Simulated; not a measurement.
**CsSnF3: one candidate structure**

Where does CsSnF3 go from the start given, cubic perovskite type (Pm-3m, No. 221)?

Method: DFT PBEsol, scalar-relativistic, plane waves, PAW.

### 1 The system as given

Symmetry: Pm-3m, No. 221, cubic system. Conventional cell: a = 4.901 Å, b = 4.901 Å, c = 4.901 Å, α = 90.00°, β = 90.00°, γ = 90.00°. Cs (site symmetry m-3m) has 12 F at 3.47 Å in its first shell of neighbours. Around Sn (site symmetry m-3m) lie 6 F at 2.45 Å. F (site symmetry 4/mmm) has 2 Sn at 2.45 Å and 4 Cs at 3.47 Å in its first shell of neighbours.

Structure file:

```xyz
5
Lattice="4.9005 0.0000 0.0000 0.0000 4.9005 0.0000 0.0000 0.0000 4.9005" Properties=species:S:1:pos:R:3 pbc="T T T"
Cs    0.0000    0.0000    0.0000
Sn    2.4503    2.4503    2.4503
F     0.0000    2.4503    2.4503
F     2.4503    0.0000    2.4503
F     2.4503    2.4503    0.0000
```

### 2 Probe: one point at the start

Input file input.yaml:

```yaml
crystal:
  lattice:
    - [4.900537654, 0.0, 0.0]
    - [0.0, 4.900537654, 0.0]
    - [0.0, 0.0, 4.900537654]
  atoms:
    - { symbol: Cs, position: [0.0, 0.0, 0.0] }
    - { symbol: Sn, position: [0.5, 0.5, 0.5] }
    - { symbol: F, position: [0.0, 0.5, 0.5] }
    - { symbol: F, position: [0.5, 0.0, 0.5] }
    - { symbol: F, position: [0.5, 0.5, 0.0] }
basis:
  ecutwfc: 420
kpoints:
  mp_grid: { grid: [4, 4, 4] }
hamiltonian:
  xc: pbesol
scf:
  occupations: { method: gaussian, width: 0.1 }
  lower_state_search: "off"
output:
  forces: true
  stress: true
  eigenvalues: true
```

Command:

```bash
> dft run input.yaml --threads 1 --pin off --max-ram 2560MiB --backend cpu --events-out ev --progress --plain --runs-dir out
```

The log of the run, cut to the lines that bear on the results:

```text
[...]
SCF converged after 6 iterations
Free energy (F): -13940.512167 eV
[...]
E sigma→0 (E₀):  -13940.512167 eV
Fermi energy:    5.876985 eV
[...]
--- Forces (eV/Å), atoms counted from 1 ---
  atom   1  Cs    -0.00000000    -0.00000000    -0.00000000
  atom   2  Sn     0.00000000    -0.00000000    -0.00000000
  atom   3  F      0.00000000     0.00000000     0.00000000
  atom   4  F     -0.00000000    -0.00000000    -0.00000000
  atom   5  F      0.00000000     0.00000000     0.00000000
[...]
--- Stress (GPa, compression-positive) ---
       -4.092082       0.000000       0.000000
        0.000000      -4.092082       0.000000
        0.000000       0.000000      -4.092082
  P = ⅓ Tr σ = -4.0921 GPa (-40.921 kbar)
--- Band table (eV; the first three rows and the last of 10) ---
  k-point 0: bands = ["-17.7168", "-17.7168", "-17.6821", "-16.4159", "-16.3851", "-16.3851", "-16.3851", "-16.0545", "-16.0545", "-3.2576", "-3.2576", "-3.2576", "-0.5358", "-0.5358", "-0.5358", "-0.1500", "1.0613", "1.0613", "1.0613", "1.1591", "1.1591", "1.1591", "9.0448", "9.3303", [...]
[...]
```

It took 2.6 s on 1 thread of Arm Neoverse V1, shared host; peak memory 0.36 GiB.

Read-out: pressure -4.1 GPa, largest force 0.00 eV/Å, gap on this mesh 1.92 eV. With stress or forces this large, a rough relaxation on a coarse mesh goes ahead of the careful one.

### 3 A loose first relaxation

input.yaml: that of step 2 with these lines changed.

```diff
@@ -24 +24,6 @@
   eigenvalues: true
+relax:
+  adjacent_minimum: "off"
+  f_tol: 0.04
+  max_steps: 70
+  cell: { stress_tol: 0.4 }
```

Command:

```bash
> dft run input.yaml --threads 1 --pin off --max-ram 2560MiB --backend cpu --events-out ev --progress --plain --runs-dir out
```

The log of the run:

```text
Warning: RAYON_NUM_THREADS=1 ignored (pool sized by the plan → 1); use --threads N
Engine: dft, aarch64-unknown-linux-gnu
Pseudopotentials: kind: paw
Pseudopotential: Cs, paw, valence charge 9, recommended cutoff 420 eV (normal), Cs.paw
Pseudopotential: Sn, paw, valence charge 14, recommended cutoff 420 eV (normal), Sn.paw
Pseudopotential: F, paw, valence charge 7, recommended cutoff 420 eV (normal), F.paw
Functional definition: PBEsol
  exchange = pbesol_x
  correlation = pbesol_c
Crystal: 5 atoms, lattice volume = 117.688 Å³
Basis set: ecut = 420 eV, 2325 PW (Γ), exchange–correlation on 72×72×72 points (8 copies of the dense FFT grid, shifted against one another)
Bands: 27, of which v1, the nominal top of the filled ones, is band 22 counted from 1 (21 counted from 0)
Symmetry: 48 space group operations
Space group: Pm-3m (ITA 221), of the structure as read, at distance tolerance 4.9e-5 Å
k-points: 10 of 64
Non-local potential: Cs, projectors of the file, l = 0: 3, l = 1: 2, l = 2: 2, l = 3: 2
Non-local potential: Sn, projectors of the file, l = 0: 2, l = 1: 2, l = 2: 2, l = 3: 2
Non-local potential: F, projectors of the file, l = 0: 2, l = 1: 2, l = 2: 1
PAW form: soft (Blöchl's): semilocal exchange-correlation on the pseudo side does not see the compensation charge
PAW frozen core: Cs, regenerated for the run's functional, and the local potential with it (the file was generated under x = pbe(κ = 0.804, μ = 0.2195149727645171), c = pbe(β = 0.06672455060314922))
PAW frozen core: Sn, regenerated for the run's functional, and the local potential with it (the file was generated under x = pbe(κ = 0.804, μ = 0.2195149727645171), c = pbe(β = 0.06672455060314922))
PAW frozen core: F, regenerated for the run's functional, and the local potential with it (the file was generated under x = pbe(κ = 0.804, μ = 0.2195149727645171), c = pbe(β = 0.06672455060314922))
PAW one-centre angular grid: Cs, 194 points (default); XC on 64 Gauss nodes
PAW one-centre angular grid: Sn, 590 points (default); XC on 64 Gauss nodes
PAW one-centre angular grid: F, 110 points (default); XC on 64 Gauss nodes
Initial density: superposition of atomic densities (neutral atoms: chi_scale 0, normalization atom), corrected by the library's trained network
Initial wavefunctions: pseudopotential atomic-orbital guess
Functional: x = pbesol(κ = 0.804, μ = 0.12345679012345678), c = pbesol(β = 0.046)
SCF iter   1: F=—  HF=-13940.536118 eV  |F-HF|=—  |Δ(HF+E_count)|=         —  Δρ=1.06e-2  dr2=8.92e-2  ethr=1.77e-3  ⟨swp⟩=6.8  Hψ=1252  notcnv=0
preconditioner: auto → Resta (q_TF=auto, 2.316 Å⁻¹)  ε∞=3.0  [insulator: Δε(μ)=1.773 eV  Ē_g=16.228 eV  σ=0.100 eV  W_gap=1.00  n_scr=26 (ndim 8)  ℏωp=22.7 eV  f_vac=0.088  D(μ)=0.00/eV (n_scr^D=0)  ε∞_Penn≈3.0]
SCF iter   2: F=—  HF=-13940.514734 eV  |F-HF|=—  |Δ(HF+E_count)|=   2.14e-2  Δρ=3.67e-3  dr2=9.31e-3  ethr=2.03e-4  ⟨swp⟩=2.0  Hψ=606  notcnv=0  defer=4
SCF iter   3: F=—  HF=-13940.512428 eV  |F-HF|=—  |Δ(HF+E_count)|=   2.31e-3  Δρ=5.67e-4  dr2=7.72e-4  ethr=2.12e-5  ⟨swp⟩=2.0  Hψ=351  notcnv=0  defer=4
SCF iter   4: F=—  HF=-13940.512282 eV  |F-HF|=—  |Δ(HF+E_count)|=   1.45e-4  Δρ=1.64e-4  dr2=5.99e-5  ethr=1.75e-6  ⟨swp⟩=2.0  Hψ=430  notcnv=0  defer=4
SCF iter   5: F=—  HF=-13940.512165 eV  |F-HF|=—  |Δ(HF+E_count)|=   1.17e-4  Δρ=3.33e-5  dr2=2.14e-6  ethr=1.36e-7  ⟨swp⟩=2.1  Hψ=403  notcnv=0  defer=4
SCF iter   6: F=-13940.512167 eV  HF=-13940.512167 eV  |F-HF|=9.48e-8  |Δ(HF+E_count)|=   1.74e-6  Δρ=8.35e-6  dr2=9.10e-8  ethr=2.27e-10  ⟨swp⟩=8.9  Hψ=1537  notcnv=0
SCF 1 converged in 6 iterations: F = -13940.512167 eV  dr2 = 9.10e-8
relax step   1: F+E_penalty+E_count = -13940.51216732 eV  Δ(F+E_penalty+E_count) = +0.000e0 eV  max|allowed force component| = 3.171e-29 eV/Å  Δτ_max = 0.0000 Å  P = -4.092 GPa  Ω = 117.688 Å³  (6 SCF iters, dr2 threshold 1.00e-7 eV, accepted)
Crystal: 5 atoms, lattice volume = 103.544 Å³
Basis set: ecut = 420 eV, 2007 PW (Γ), exchange–correlation on 72×72×72 points (8 copies of the dense FFT grid, shifted against one another)
Initial density: handed on by an earlier stage of this run
Initial wavefunctions: those handed on with the density
iter 1 solved again at ethr=3.83e-4 eV; its pass at ethr=3.10e-3 eV (dr2=1.68e-1 eV) is discarded
SCF iter   1: F=—  HF=-13940.759947 eV  |F-HF|=—  |Δ(HF+E_count)|=         —  Δρ=1.14e-2  dr2=1.68e-1  ethr=3.83e-4  ⟨swp⟩=1.0  Hψ=1595  notcnv=0
preconditioner: auto → Resta (q_TF=auto, 2.366 Å⁻¹)  ε∞=3.1  [insulator: Δε(μ)=1.139 eV  Ē_g=16.800 eV  σ=0.100 eV  W_gap=1.00  n_scr=26 (ndim 8)  ℏωp=24.2 eV  f_vac=0.049  D(μ)=0.00/eV (n_scr^D=0)  ε∞_Penn≈3.1]
SCF iter   2: F=—  HF=-13940.713423 eV  |F-HF|=—  |Δ(HF+E_count)|=   4.65e-2  Δρ=6.90e-3  dr2=2.15e-2  ethr=3.82e-4  ⟨swp⟩=2.1  Hψ=422  notcnv=0
SCF iter   3: F=—  HF=-13940.707465 eV  |F-HF|=—  |Δ(HF+E_count)|=   5.96e-3  Δρ=2.34e-3  dr2=5.91e-3  ethr=4.88e-5  ⟨swp⟩=2.0  Hψ=422  notcnv=0
SCF iter   4: F=—  HF=-13940.705210 eV  |F-HF|=—  |Δ(HF+E_count)|=   2.26e-3  Δρ=6.63e-4  dr2=5.64e-4  ethr=1.34e-5  ⟨swp⟩=2.2  Hψ=446  notcnv=0  defer=3
SCF iter   5: F=—  HF=-13940.705041 eV  |F-HF|=—  |Δ(HF+E_count)|=   1.69e-4  Δρ=1.22e-4  dr2=1.86e-5  ethr=1.28e-6  ⟨swp⟩=2.0  Hψ=430  notcnv=0  defer=3
SCF iter   6: F=—  HF=-13940.705055 eV  |F-HF|=—  |Δ(HF+E_count)|=   1.37e-5  Δρ=1.92e-5  dr2=3.41e-7  ethr=1.14e-9  ⟨swp⟩=8.2  Hψ=1578  notcnv=0
SCF iter   7: F=-13940.705055 eV  HF=-13940.705055 eV  |F-HF|=1.94e-8  |Δ(HF+E_count)|=   4.64e-7  Δρ=2.48e-6  dr2=7.38e-9  ethr=7.75e-10  ⟨swp⟩=3.4  Hψ=1079  notcnv=0
SCF 2 converged in 7 iterations: F = -13940.705055 eV  dr2 = 7.38e-9
relax step   2: F+E_penalty+E_count = -13940.70505513 eV  Δ(F+E_penalty+E_count) = -1.929e-1 eV  max|allowed force component| = 1.168e-29 eV/Å  Δτ_max = 0.0000 Å  P = +0.994 GPa  Ω = 103.544 Å³  energy of the carried Pulay correction = +3.177e-2 eV  (7 SCF iters, dr2 threshold 5.00e-7 eV, accepted)
Crystal: 5 atoms, lattice volume = 106.034 Å³
Basis set: ecut = 420 eV, 2103 PW (Γ), exchange–correlation on 72×72×72 points (8 copies of the dense FFT grid, shifted against one another)
iter 1 solved again at ethr=1.30e-5 eV; its pass at ethr=3.10e-3 eV (dr2=5.72e-3 eV) is discarded
SCF iter   1: F=—  HF=-13940.707394 eV  |F-HF|=—  |Δ(HF+E_count)|=         —  Δρ=2.03e-3  dr2=5.81e-3  ethr=1.30e-5  ⟨swp⟩=2.0  Hψ=1539  notcnv=0
preconditioner: auto → Resta (q_TF=auto, 2.356 Å⁻¹)  ε∞=3.0  [insulator: Δε(μ)=1.448 eV  Ē_g=16.752 eV  σ=0.100 eV  W_gap=1.00  n_scr=26 (ndim 8)  ℏωp=23.9 eV  f_vac=0.054  D(μ)=0.00/eV (n_scr^D=0)  ε∞_Penn≈3.0]
SCF iter   2: F=—  HF=-13940.705749 eV  |F-HF|=—  |Δ(HF+E_count)|=   1.65e-3  Δρ=1.27e-3  dr2=7.82e-4  ethr=1.30e-5  ⟨swp⟩=2.0  Hψ=361  notcnv=0
SCF iter   3: F=—  HF=-13940.705529 eV  |F-HF|=—  |Δ(HF+E_count)|=   2.20e-4  Δρ=4.28e-4  dr2=2.24e-4  ethr=1.78e-6  ⟨swp⟩=2.0  Hψ=348  notcnv=0
SCF iter   4: F=—  HF=-13940.705434 eV  |F-HF|=—  |Δ(HF+E_count)|=   9.47e-5  Δρ=1.70e-4  dr2=3.60e-5  ethr=5.09e-7  ⟨swp⟩=1.8  Hψ=361  notcnv=0
SCF iter   5: F=—  HF=-13940.705422 eV  |F-HF|=—  |Δ(HF+E_count)|=   1.24e-5  Δρ=3.31e-5  dr2=1.43e-6  ethr=8.18e-8  ⟨swp⟩=2.1  Hψ=442  notcnv=0
SCF iter   6: F=-13940.705422 eV  HF=-13940.705422 eV  |F-HF|=2.13e-8  |Δ(HF+E_count)|=   1.75e-7  Δρ=5.03e-6  dr2=2.53e-8  ethr=1.14e-9  ⟨swp⟩=6.3  Hψ=1240  notcnv=0
SCF 3 converged in 6 iterations: F = -13940.705422 eV  dr2 = 2.53e-8
relax step   3: F+E_penalty+E_count = -13940.70542191 eV  Δ(F+E_penalty+E_count) = -3.668e-4 eV  max|allowed force component| = 2.682e-29 eV/Å  Δτ_max = 0.0000 Å  P = -0.165 GPa  Ω = 106.034 Å³  energy of the carried Pulay correction = +2.589e-2 eV  (6 SCF iters, dr2 threshold 5.00e-7 eV, accepted)
Basis set: ecut = 420 eV, 2103 PW (Γ), exchange–correlation on 64×64×64 points (8 copies of the dense FFT grid, shifted against one another)
Initial wavefunctions: pseudopotential atomic-orbital guess (no wavefunctions were taken with the density)
iter 1 solved again at ethr=1.24e-7 eV; its pass at ethr=3.10e-3 eV (dr2=5.44e-5 eV) is discarded
SCF iter   1: F=—  HF=-13940.691131 eV  |F-HF|=—  |Δ(HF+E_count)|=         —  Δρ=5.89e-4  dr2=5.22e-5  ethr=1.24e-7  ⟨swp⟩=3.5  Hψ=2024  notcnv=0
preconditioner: auto → Resta (q_TF=auto, 2.356 Å⁻¹)  ε∞=3.0  [insulator: Δε(μ)=1.420 eV  Ē_g=16.744 eV  σ=0.100 eV  W_gap=1.00  n_scr=26 (ndim 8)  ℏωp=23.9 eV  f_vac=0.062  D(μ)=0.00/eV (n_scr^D=0)  ε∞_Penn≈3.0]
SCF iter   2: F=—  HF=-13940.691410 eV  |F-HF|=—  |Δ(HF+E_count)|=   2.80e-4  Δρ=2.57e-4  dr2=1.79e-5  ethr=1.19e-7  ⟨swp⟩=2.0  Hψ=490  notcnv=0
SCF iter   3: F=—  HF=-13940.691420 eV  |F-HF|=—  |Δ(HF+E_count)|=   9.55e-6  Δρ=1.25e-4  dr2=1.95e-6  ethr=4.07e-8  ⟨swp⟩=2.0  Hψ=341  notcnv=0
SCF iter   4: F=—  HF=-13940.691421 eV  |F-HF|=—  |Δ(HF+E_count)|=   1.10e-6  Δρ=4.02e-6  dr2=8.32e-9  ethr=4.44e-9  ⟨swp⟩=2.0  Hψ=490  notcnv=0
SCF iter   5: F=-13940.691421 eV  HF=-13940.691421 eV  |F-HF|=1.86e-10  |Δ(HF+E_count)|=   9.09e-9  Δρ=7.33e-7  dr2=2.31e-10  ethr=7.27e-12  ⟨swp⟩=6.4  Hψ=1171  notcnv=0
SCF 4 converged in 5 iterations: F = -13940.691421 eV  dr2 = 2.31e-10
relax step   4: F+E_penalty+E_count = -13940.69142100 eV  Δ(F+E_penalty+E_count) = +1.400e-2 eV  max|allowed force component| = 2.019e-29 eV/Å  Δτ_max = 0.0000 Å  P = -0.452 GPa  Ω = 106.034 Å³  stress off target by 4.52e-1 GPa  SCF on the basis re-selected at this cell (its energy is not comparable with the rows above)  (5 SCF iters)
basis re-selected at this cell: Δ(F+E_penalty+E_count) = +1.400e-2 eV, ΔP = -0.286 GPa vs the last step (what re-selecting the basis moved, of the pressure what is left beyond the Pulay correction that the steps carried, after the strain that the cell walked since its last selection, with what the two solves' SCF thresholds leave and, on support functions, any second-order correction that the steps lacked; it is no measure of the basis error at this ecutwfc). The dense FFT grid was sized anew with the basis: this SCF ran on 32×32×32 points, the steps before it on 36×36×36, so part of this shift can come from that change (see relax.cell in the input reference). This SCF's stress stands 4.52e-1 GPa from its target on what of the cell is left free (relax.cell.stress_tol is 4.00e-1 GPa) and its largest allowed force component is 2.02e-29 eV/Å (relax.f_tol is 4.00e-2 eV/Å): not within both, so this SCF does not close the relaxation
Crystal: 5 atoms, lattice volume = 105.047 Å³
iter 1 solved again at ethr=1.90e-6 eV; its pass at ethr=3.10e-3 eV (dr2=8.37e-4 eV) is discarded
SCF iter   1: F=—  HF=-13940.695253 eV  |F-HF|=—  |Δ(HF+E_count)|=         —  Δρ=8.03e-4  dr2=8.89e-4  ethr=1.90e-6  ⟨swp⟩=2.2  Hψ=1369  notcnv=0
preconditioner: auto → Resta (q_TF=auto, 2.360 Å⁻¹)  ε∞=3.1  [insulator: Δε(μ)=1.361 eV  Ē_g=16.780 eV  σ=0.100 eV  W_gap=1.00  n_scr=26 (ndim 8)  ℏωp=24.0 eV  f_vac=0.057  D(μ)=0.00/eV (n_scr^D=0)  ε∞_Penn≈3.1]
SCF iter   2: F=—  HF=-13940.695008 eV  |F-HF|=—  |Δ(HF+E_count)|=   2.45e-4  Δρ=5.12e-4  dr2=1.21e-4  ethr=1.90e-6  ⟨swp⟩=2.1  Hψ=377  notcnv=0
SCF iter   3: F=—  HF=-13940.695175 eV  |F-HF|=—  |Δ(HF+E_count)|=   1.67e-4  Δρ=1.71e-4  dr2=3.47e-5  ethr=2.75e-7  ⟨swp⟩=2.0  Hψ=360  notcnv=0
SCF iter   4: F=—  HF=-13940.695163 eV  |F-HF|=—  |Δ(HF+E_count)|=   1.22e-5  Δρ=7.09e-5  dr2=5.87e-6  ethr=7.88e-8  ⟨swp⟩=1.5  Hψ=354  notcnv=0
SCF iter   5: F=-13940.695161 eV  HF=-13940.695161 eV  |F-HF|=2.94e-8  |Δ(HF+E_count)|=   2.03e-6  Δρ=1.43e-5  dr2=2.15e-7  ethr=1.14e-9  ⟨swp⟩=4.2  Hψ=1330  notcnv=0
SCF 5 converged in 5 iterations: F = -13940.695161 eV  dr2 = 2.15e-7
relax step   5: F+E_penalty+E_count = -13940.69516091 eV  Δ(F+E_penalty+E_count) = -3.740e-3 eV  max|allowed force component| = 8.967e-30 eV/Å  Δτ_max = 0.0000 Å  P = +0.004 GPa  Ω = 105.047 Å³  energy of the carried Pulay correction = +2.351e-3 eV  (5 SCF iters, dr2 threshold 5.00e-7 eV, accepted)
iter 1 solved again at ethr=1.02e-7 eV; its pass at ethr=3.10e-3 eV (dr2=4.47e-5 eV) is discarded
SCF iter   1: F=—  HF=-13940.693168 eV  |F-HF|=—  |Δ(HF+E_count)|=         —  Δρ=5.59e-5  dr2=6.68e-7  ethr=1.02e-7  ⟨swp⟩=3.6  Hψ=2030  notcnv=0
preconditioner: auto → Resta (q_TF=auto, 2.360 Å⁻¹)  ε∞=3.1  [insulator: Δε(μ)=1.372 eV  Ē_g=16.783 eV  σ=0.100 eV  W_gap=1.00  n_scr=26 (ndim 8)  ℏωp=24.0 eV  f_vac=0.057  D(μ)=0.00/eV (n_scr^D=0)  ε∞_Penn≈3.1]
SCF iter   2: F=—  HF=-13940.693373 eV  |F-HF|=—  |Δ(HF+E_count)|=   2.06e-4  Δρ=2.63e-5  dr2=2.59e-7  ethr=1.52e-9  ⟨swp⟩=2.0  Hψ=490  notcnv=0
SCF iter   3: F=—  HF=-13940.693373 eV  |F-HF|=—  |Δ(HF+E_count)|=   1.10e-7  Δρ=1.26e-5  dr2=4.27e-8  ethr=5.89e-10  ⟨swp⟩=2.0  Hψ=345  notcnv=0
SCF iter   4: F=-13940.693373 eV  HF=-13940.693373 eV  |F-HF|=1.26e-9  |Δ(HF+E_count)|=   4.20e-8  Δρ=1.13e-6  dr2=1.47e-9  ethr=7.27e-12  ⟨swp⟩=5.3  Hψ=1344  notcnv=0
SCF 6 converged in 4 iterations: F = -13940.693373 eV  dr2 = 1.47e-9
relax step   6: F+E_penalty+E_count = -13940.69337348 eV  Δ(F+E_penalty+E_count) = +1.787e-3 eV  max|allowed force component| = 2.046e-29 eV/Å  Δτ_max = 0.0000 Å  P = -0.023 GPa  Ω = 105.047 Å³  stress off target by 2.34e-2 GPa  SCF on the basis re-selected at this cell (its energy is not comparable with the rows above)  (4 SCF iters)
basis re-selected at this cell: Δ(F+E_penalty+E_count) = +1.787e-3 eV, ΔP = -0.027 GPa vs the last step (what re-selecting the basis moved, of the pressure what is left beyond the Pulay correction that the steps carried, after the strain that the cell walked since its last selection, with what the two solves' SCF thresholds leave and, on support functions, any second-order correction that the steps lacked; it is no measure of the basis error at this ecutwfc). This SCF's stress stands 2.34e-2 GPa from its target on what of the cell is left free (relax.cell.stress_tol is 4.00e-1 GPa) and its largest allowed force component is 2.05e-29 eV/Å (relax.f_tol is 4.00e-2 eV/Å): within both
SCF converged after 4 iterations
Free energy (F): -13940.693373 eV
Harris-Foulkes:  -13940.693373 eV  (|F-HF|=1.26e-9)
Internal energy: -13940.693373 eV  (E = F + TS)
E sigma→0 (E₀):  -13940.693373 eV
Fermi energy:    7.496287 eV
--- Per-component energies (eV) ---
  E_band       = -263.261903
  E_kinetic    = 945.114549
  E_local      = -3396.869926  (includes V_loc(G=0)·N_el)
  E_nonlocal   = 220.603714
  E_hartree    = 1530.456518
  E_xc         = -790.126797
  E_vxc        = -529.544273  (∫ρ·V_xc dr)
  E_paw        = -9622.986013  (= ΣΔE_a)
  E_vpaw       = -563.484826  (= ΣTr[D̂ρ^β])
  E_aug_tail   = 0.006010  (compensation charges beyond the density's cutoff)
  E_ewald      = -2827.447758
  E_core_change = 0.556328  (= ΣΔE_core)
  E_smearing   = -0.000000  (= −TS)
  E_closure    = 0.000000  (closes the sum)
  Σ components = -13940.693373   (vs F -13940.693373, Δ=0.00e0)
--- Forces (eV/Å), atoms counted from 1 ---
  atom   1  Cs     0.00000000     0.00000000     0.00000000
  atom   2  Sn     0.00000000     0.00000000    -0.00000000
  atom   3  F      0.00000000     0.00000000     0.00000000
  atom   4  F     -0.00000000     0.00000000    -0.00000000
  atom   5  F      0.00000000     0.00000000     0.00000000
  max |Σ_I F_I| component: 3.44e-29 eV/Å
--- Stress (GPa, compression-positive) ---
       -0.023400      -0.000000       0.000000
       -0.000000      -0.023400       0.000000
        0.000000       0.000000      -0.023400
  P = ⅓ Tr σ = -0.0234 GPa (-0.234 kbar)
--- Band table (eV; the first three rows and the last of 10) ---
  k-point 0: bands = ["-17.0236", "-16.9797", "-16.9797", "-15.1915", "-14.9168", "-14.9168", "-14.9168", "-14.5527", "-14.5527", "-2.1398", "-2.1398", "-2.1398", "0.1366", "0.1366", "0.1366", "1.4209", "1.8353", "1.8353", "1.8353", "2.0114", "2.0114", "2.0114", "10.3675", "10.3675", "10.5593", "11.9644", "11.9644"]
  k-point 1: bands = ["-16.9976", "-16.9790", "-16.9009", "-15.2037", "-14.9182", "-14.9182", "-14.9168", "-14.6829", "-14.5526", "-2.2036", "-2.0669", "-2.0669", "-0.5097", "0.1101", "0.1101", "1.4732", "1.7810", "1.8022", "1.8022", "1.9501", "1.9501", "3.1198", "9.7648", "10.7049", "11.3034", "11.3034", "11.4917"]
  k-point 2: bands = ["-16.9824", "-16.9784", "-16.7997", "-15.2158", "-14.9196", "-14.9196", "-14.9167", "-14.8245", "-14.5526", "-2.2689", "-1.9878", "-1.9878", "-0.8577", "0.0713", "0.0713", "1.3645", "1.7272", "1.7983", "1.7983", "1.8660", "1.8660", "4.3330", "8.7843", "11.0090", "11.0090", "11.0899", "12.7256"]
  k-point 9: bands = ["-16.7802", "-16.7802", "-16.7802", "-15.2072", "-14.9508", "-14.9508", "-14.9225", "-14.9225", "-14.9225", "-2.7971", "-2.3765", "-2.3765", "-2.3765", "1.5193", "1.5193", "1.7331", "1.7331", "1.7331", "2.1565", "2.1565", "2.1565", "6.8143", "8.1862", "8.1862", "8.1862", "13.8372", "13.8372"]
--- Relaxed structure (4 steps of the walk, 4 accepted, 2 SCFs on fresh bases) ---
  F+E_penalty+E_count = -13940.69337348 eV   max|allowed force component| = 2.046e-29 eV/Å   (the final SCF, on the basis selected at the relaxed cell)
  cell:  # Å, volume = 105.0469 Å³
    - [4.7183956127432305, -2.4054062534586416e-33, 4.81482486096809e-34]
    - [-2.3412085886457336e-33, 4.7183956127432305, 1.6049416203226965e-35]
    - [-3.2098832406453945e-35, 1.6049416203226965e-35, 4.7183956127432305]
  atoms:
    - { symbol: Cs, position: [2.8820279030439433e-35, -1.8176425979556556e-35, -1.57201521985389e-35] }
    - { symbol: Sn, position: [0.5, 0.5, 0.5] }
    - { symbol: F, position: [-1.0480101465501583e-35, 0.5, 0.5] }
    - { symbol: F, position: [0.5, 5.567553903631416e-36, 0.5] }
    - { symbol: F, position: [0.5, 0.5, 6.550063416106314e-37] }
```

Run time: 15 s. Hardware: 1 thread of Arm Neoverse V1, shared host; peak memory 0.38 GiB.

Relaxation path:

| step | energy from step 1 (eV/cell) | largest force component (eV/Å) | pressure (GPa) | volume (Å³) |
| --- | --- | --- | --- | --- |
| 1 | 0.0000 | 0.0000 | -4.09 | 117.69 |
| 2 | -0.1929 | 0.0000 | 0.99 | 103.54 |
| 3 | -0.1933 | 0.0000 | -0.17 | 106.03 |
| 4 | -0.1793 | 0.0000 | -0.45 | 106.03 |
| 5 | -0.1830 | 0.0000 | 0.00 | 105.05 |
| 6 | -0.1812 | 0.0000 | -0.02 | 105.05 |

Step 1 is the start. Steps 4, 6 each repeat the geometry before them on a plane-wave basis chosen anew, so the energy can jump there without any move.

|  | before | after | change |
| --- | --- | --- | --- |
| a (Å) | 4.901 | 4.718 | -3.7 % |
| b (Å) | 4.901 | 4.718 | -3.7 % |
| c (Å) | 4.901 | 4.718 | -3.7 % |
| volume (Å³/atom) | 23.54 | 21.01 | -10.7 % |
| shortest distance (Å) | 2.450 | 2.359 | -3.7 % |
| space group (0.01 Å) | Pm-3m | Pm-3m | same |

The run keeps the 48 symmetry operations of the start, so it could not have lowered the symmetry.

[end of part 1 of 2]
